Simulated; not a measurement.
Predict the output of the script below (the DFT code, driven from Python).

`run_bde.py`:
```python
import dft


def single_point(molecule, charge=0, unpaired=0):
    calc = (
        molecule.calculation()
        .basis(gaussian="def2-SVP")
        .correlation("MP2")
    )
    if charge:
        calc = calc.charge(charge)
    if unpaired:
        calc = calc.spin("collinear", total=unpaired)
    return calc.run(threads=1, pin="off").report["free_energy_ev"]

GEOMETRY = """
C     1.60910    0.47320    0.88280
S     1.54210   -1.13910    0.04480
Ge   -0.66530   -1.07340   -0.23860
P    -1.20330    0.50930   -1.79720
H     1.26840    1.27500    0.19590
H     2.65680    0.68130    1.18170
H     0.97360    0.45920    1.79270
H    -1.35980   -0.73710    1.10570
H    -1.15470   -2.45810   -0.73380
H    -1.03520    1.61770   -0.87380
H    -2.63160    0.39200   -1.56020
"""

def without(molecule, index):
    rest = dft.Crystal.molecule()
    for i, site in enumerate(molecule.cartesian_sites):
        if i != index:
            rest = rest.atom(site.symbol, site.position_ang)
    return rest


def main() -> None:
    molecule = dft.Crystal.molecule()
    for line in GEOMETRY.strip().splitlines():
        symbol, *xyz = line.split()
        molecule = molecule.atom(symbol, [float(v) for v in xyz])

    whole = single_point(molecule, 0)
    hydrogen = single_point(dft.Crystal.molecule().atom("H", (0, 0, 0)), 0, 1)
    print(f"E(molecule) = {whole:.5f} eV, E(H) = {hydrogen:.5f} eV")
    for index in [6, 8, 10]:
        radical = single_point(without(molecule, index), 0, 1)
        print(f"H{index}: homolysis {96.485332 * (radical + hydrogen - whole):.1f} kJ/mol")


if __name__ == "__main__":
    main()
```

```console
$ python run_bde.py
E(molecule) = -77707.58555 eV, E(H) = -13.58606 eV
H6: homolysis 445.4 kJ/mol
H8: homolysis 347.9 kJ/mol
H10: homolysis 331.7 kJ/mol
```

Caveats:
- Total energies depend on the basis set; only differences at equal settings carry meaning.
- The geometry is a force-field or estimated start, not a minimum of this method, and the basis set is short of its limit. All parts are taken at fixed geometry, without zero-point energy.
- Hardware and time: 22 s on 1 thread of Arm Neoverse V1 (shared host), peak memory 0.38 GiB.
